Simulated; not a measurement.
**YNb4N: what a guessed cell relaxes into**

The task: take a trial cell of YNb4N to zero force and stress.

Computed with an electronic-structure code (DFT PBE, scalar-relativistic, plane waves, PAW, unless a step's input says otherwise).

1 further run of the same task is left out (set aside as unsound or not needed).

### Step 1. The system as given

Symmetry: P-43m, No. 215, cubic system. Conventional cell: a = 4.373 Å, b = 4.373 Å, c = 4.373 Å, α = 90.00°, β = 90.00°, γ = 90.00°. Y (site symmetry -43m) is surrounded by 4 Nb at 2.67 Å. Nb (site symmetry 3m) is surrounded by 1 N at 1.12 Å. N (site symmetry -43m) has 4 Nb at 1.12 Å as nearest neighbours.

As a file:

```cif
data_structure
_symmetry_space_group_name_H-M 'P-43m'
_symmetry_Int_Tables_number 215
_cell_length_a 4.3726
_cell_length_b 4.3726
_cell_length_c 4.3726
_cell_angle_alpha 90.000
_cell_angle_beta 90.000
_cell_angle_gamma 90.000
_cell_volume 83.60
loop_
_atom_site_label
_atom_site_type_symbol
_atom_site_symmetry_multiplicity
_atom_site_Wyckoff_symbol
_atom_site_fract_x
_atom_site_fract_y
_atom_site_fract_z
_atom_site_occupancy
Y1 Y 1 b 0.50000 0.50000 0.50000 1
Nb1 Nb 4 e 0.14800 0.14800 0.14800 1
N1 N 1 a 0.00000 0.00000 0.00000 1
```

Recipe of the guess: species swapped into a database cell of H4BrN (P-43m, No. 215), with Nb on the H sites and Y on the Br sites. Lengths come from tabulated atomic sizes and are only a guess.

### Step 2. The guess as it stands, on a coarse mesh

input.yaml

```yaml
crystal:
  lattice:
    - [4.37260228, 0.0, 0.0]
    - [0.0, 4.37260228, 0.0]
    - [0.0, 0.0, 4.37260228]
  atoms:
    - { symbol: "Y", position: [0.5, 0.5, 0.5] }
    - { symbol: Nb, position: [0.148, 0.148, 0.148] }
    - { symbol: Nb, position: [0.148, 0.852, 0.852] }
    - { symbol: Nb, position: [0.852, 0.852, 0.148] }
    - { symbol: Nb, position: [0.852, 0.148, 0.852] }
    - { symbol: "N", position: [0.0, 0.0, 0.0] }
basis:
  ecutwfc: 420
kpoints:
  mp_grid: { grid: [4, 4, 4] }
hamiltonian:
  xc: pbe
scf:
  occupations: { method: gaussian, width: 0.1 }
  lower_state_search: "off"
output:
  forces: true
  stress: true
  eigenvalues: true
```

The run is started by

```sh
dft run input.yaml --threads 1 --pin off --max-ram 2560MiB --backend cpu --events-out ev --progress --plain --runs-dir out
```

What it wrote, cut to the lines that bear on the results:

```text
[...]
SCF converged after 13 iterations
Free energy (F): -22273.196539 eV
[...]
E sigma→0 (E₀):  -22273.176824 eV
Entropy (-TS):   -0.039430 eV (-6.572 meV/atom)
Fermi energy:    20.035646 eV
[...]
--- Forces (eV/Å), atoms counted from 1 ---
  atom   1  Y      0.00000000    -0.00000000     0.00000000
  atom   2  Nb   114.92844078   114.92844078   114.92844078
  atom   3  Nb   114.92844078  -114.92844078  -114.92844078
  atom   4  Nb  -114.92844078  -114.92844078   114.92844078
  atom   5  Nb  -114.92844078   114.92844078  -114.92844078
  atom   6  N     -0.00000000    -0.00000000    -0.00000000
[...]
--- Stress (GPa, compression-positive) ---
      594.493580       0.000000      -0.000000
        0.000000     594.493580       0.000000
       -0.000000       0.000000     594.493580
  P = ⅓ Tr σ = 594.4936 GPa (5944.936 kbar)
--- Band table (eV; the first three rows and the last of 10) ---
[...]
```

Run time: 12 s. Hardware: 1 thread of Arm Neoverse V1, shared host; peak memory 0.32 GiB.

From the probe: pressure 594.5 GPa, largest force 199.06 eV/Å, gap on this mesh none (metal). A guess like this is first relaxed loosely on the coarse mesh.

(Continued in part 2 of 3.)
